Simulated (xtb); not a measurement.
**CH5ClSn (SMILES [CH3][SnH2][Cl]) at GFN2-xTB**

What is the vertical ionisation energy of CH5ClSn at GFN2-xTB? 

The results are computed with xtb 6.7.1.

10 further runs of the same task are left out: 10 set aside as unsound or not needed.

## Step 1: Starting point

CH5ClSn has 8 atoms, charge 0, and is taken as a singlet. As SMILES, `[CH3][SnH2][Cl]`. Geometry: relaxed at PBE0-D4/def2-TZVP.

Bond lengths: C1–Sn2 2.127 Å, Sn2–Cl3 2.342 Å, C1–H4 1.089 Å, C1–H5 1.091 Å, C1–H6 1.089 Å, Sn2–H7 1.705 Å, Sn2–H8 1.705 Å. Some angles: C1–Sn2–Cl3 105.7°, C1–Sn2–H7 113.7°, C1–Sn2–H8 113.6°, Cl3–Sn2–H7 105.5°, Cl3–Sn2–H8 105.5°, Sn2–C1–H4 109.2°, Sn2–C1–H5 110.1°, Sn2–C1–H6 109.3°, H7–Sn2–H8 111.9°, H4–C1–H5 109.4°.

## Step 2: Energy and forces at GFN2-xTB

Input file struc.xyz:

```xyz
8

C     -0.88100000     0.73920000    -0.21810000
Sn     0.57880000    -0.74740000     0.20840000
Cl     2.65280000     0.28290000    -0.14270000
H     -0.75930000     1.07740000    -1.24650000
H     -1.88320000     0.32940000    -0.08750000
H     -0.74380000     1.58270000     0.45760000
H      0.58840000    -1.24940000     1.83790000
H      0.53940000    -2.07200000    -0.86470000
```

On the command line:

```sh
$ xtb struc.xyz --grad --gfn 2 --json -c 0 > run.log
```

The program printed:

```text
* xtb version 6.7.1
[...]
          :  # basis functions                  29          :
[...]
          :  # electrons                        20          :
[...]
          :  Hamiltonian                  GFN2-xTB          :
[...]
          :  net charge                          0          :
          :  unpaired electrons                  0          :
[...]
   *** convergence criteria satisfied after 15 iterations ***
[...]
         ::                     SUMMARY                     ::
         :::::::::::::::::::::::::::::::::::::::::::::::::::::
         :: total energy             -11.343733499482 Eh    ::
         :: gradient norm              0.020746114915 Eh/a0 ::
         :: HOMO-LUMO gap              5.056267293129 eV    ::
         ::.................................................::
         :: SCC energy               -11.406977459105 Eh    ::
         :: -> isotropic ES            0.006887845340 Eh    ::
         :: -> anisotropic ES          0.001564072748 Eh    ::
         :: -> anisotropic XC          0.003958614046 Eh    ::
         :: -> dispersion             -0.004154814908 Eh    ::
         :: repulsion energy           0.063243959623 Eh    ::
         :: add. restraining           0.000000000000 Eh    ::
         :: total charge               0.000000000000 e     ::
         :::::::::::::::::::::::::::::::::::::::::::::::::::::
[...]
        10        2.0000           -0.4145153             -11.2795 (HOMO)
        11                         -0.2287009              -6.2233 (LUMO)
[...]
     #   Z          covCN         q      C6AA      α(0)
     1   6 C        3.657    -0.131    23.346     6.935
     2  50 Sn       3.546     0.200   326.057    33.016
     3  17 Cl       0.807    -0.244   106.777    15.807
     4   1 H        0.926     0.060     2.199     2.319
     5   1 H        0.926     0.051     2.310     2.377
     6   1 H        0.926     0.060     2.200     2.320
     7   1 H        0.926     0.002     3.016     2.716
     8   1 H        0.926     0.002     3.017     2.716
[...]
     #   Z sym  total        # sym  WBO       # sym  WBO       # sym  WBO
 ---------------------------------------------------------------------------
     1   6 C    3.992 --     5 H    0.981     6 H    0.975     4 H    0.975
                             2 Sn   0.710     7 H    0.133     8 H    0.133
     2  50 Sn   3.085 --     3 Cl   0.958     1 C    0.710     8 H    0.686
                             7 H    0.686
     3  17 Cl   1.196 --     2 Sn   0.958
     4   1 H    0.996 --     1 C    0.975
     5   1 H    0.997 --     1 C    0.981
     6   1 H    0.996 --     1 C    0.975
     7   1 H    1.000 --     2 Sn   0.686     1 C    0.133     8 H    0.105
     8   1 H    1.000 --     2 Sn   0.686     1 C    0.133     7 H    0.105
 ---------------------------------------------------------------------------
[...]
molecular dipole:
                 x           y           z       tot (Debye)
 q only:       -1.132      -0.278       0.105
   full:       -1.318      -0.025       0.031       3.351
molecular quadrupole (traceless):
[...]
          | TOTAL ENERGY              -11.343733499482 Eh   |
          | GRADIENT NORM               0.020746114915 Eh/α |
          | HOMO-LUMO GAP               5.056267293129 eV   |
           -------------------------------------------------
[...]
```

Standard error:

```text
normal termination of xtb
```

It took 0.079 s on 1 thread of AMD EPYC, shared host.

## Step 3: The doublet cation

Input file coord:

```
$coord angs
    -0.8810000     0.7392000    -0.2181000  C
     0.5788000    -0.7474000     0.2084000  Sn
     2.6528000     0.2829000    -0.1427000  Cl
    -0.7593000     1.0774000    -1.2465000  H
    -1.8832000     0.3294000    -0.0875000  H
    -0.7438000     1.5827000     0.4576000  H
     0.5884000    -1.2494000     1.8379000  H
     0.5394000    -2.0720000    -0.8647000  H
$end
```

On the command line:

```sh
$ xtb coord --gfn 2 --grad -c 1 --uhf 1 -P 1 > xtb.out 2> xtb.err
```

The program printed, shortened:

```text
* xtb version 6.7.1
[...]
          :  # basis functions                  29          :
[...]
          :  # electrons                        19          :
[...]
          :  Hamiltonian                  GFN2-xTB          :
[...]
          :  net charge                          1          :
          :  unpaired electrons                  1          :
[...]
   *** convergence criteria satisfied after 27 iterations ***
[...]
         ::                     SUMMARY                     ::
         :::::::::::::::::::::::::::::::::::::::::::::::::::::
         :: total energy             -10.819111298613 Eh    ::
         :: gradient norm              0.033357369645 Eh/a0 ::
         :: HOMO-LUMO gap              5.560622289482 eV    ::
         ::.................................................::
         :: SCC energy               -10.882355258236 Eh    ::
         :: -> isotropic ES            0.094619263090 Eh    ::
         :: -> anisotropic ES         -0.008586680406 Eh    ::
         :: -> anisotropic XC          0.001974232044 Eh    ::
         :: -> dispersion             -0.003351332233 Eh    ::
         :: repulsion energy           0.063243959623 Eh    ::
         :: add. restraining           0.000000000000 Eh    ::
         :: total charge               1.000000000039 e     ::
         :::::::::::::::::::::::::::::::::::::::::::::::::::::
[...]
        10        1.2379           -0.6314426             -17.1824 (HOMO)
        11                         -0.4270935             -11.6218 (LUMO)
[...]
molecular dipole:
                 x           y           z       tot (Debye)
 q only:        0.451      -0.562       0.146
   full:        0.689      -0.399       0.092       2.039
molecular quadrupole (traceless):
[...]
          | TOTAL ENERGY              -10.819111298613 Eh   |
          | GRADIENT NORM               0.033357369645 Eh/α |
          | HOMO-LUMO GAP               5.560622289482 eV   |
           -------------------------------------------------
[...]
```

Standard error:

```text
normal termination of xtb
```

Wall time 0.09 s (1 thread of AMD EPYC, shared host).

## Step 4: Outcome

Level: GFN2-xTB.

| quantity | value |
| --- | --- |
| singlet CH5ClSn: total energy | -11.34373 Eh |
| singlet CH5ClSn: dipole moment | 3.35 D |
| singlet CH5ClSn: HOMO energy | -11.28 eV |
| singlet CH5ClSn: LUMO energy | -6.22 eV |
| singlet CH5ClSn: HOMO–LUMO gap | 5.06 eV |
| singlet CH5ClSn: dispersion energy | -10.91 kJ/mol |
| singlet CH5ClSn: largest force on an atom | 0.748 eV/Å |
| singlet CH5ClSn: mean polarisability (D4 model) | 68.2 bohr³ |
| doublet cation: total energy | -10.81911 Eh |
| doublet cation: HOMO energy (partly filled) | -17.18 eV |
| doublet cation: LUMO energy | -11.62 eV |
| doublet cation: dispersion energy | -8.80 kJ/mol |
| doublet cation: largest force on an atom | 1.331 eV/Å |
| doublet cation: mean polarisability (D4 model) | 64.0 bohr³ |
| vertical ionisation energy (to the doublet cation) | 14.276 eV |

What this shows: The vertical ionisation energy comes to 14.28 eV (329 kcal/mol). The largest force (singlet CH5ClSn) is 0.75 eV/Å: the shape isn't a stationary point for this species at this level. No empirical shift is applied, and without it xTB methods put this difference several eV too high. Mulliken charges (singlet CH5ClSn) run from -0.24 on Cl3 to +0.20 on Sn2. Mulliken charges (doublet cation) run from -0.11 on C1 to +0.25 on Sn2.
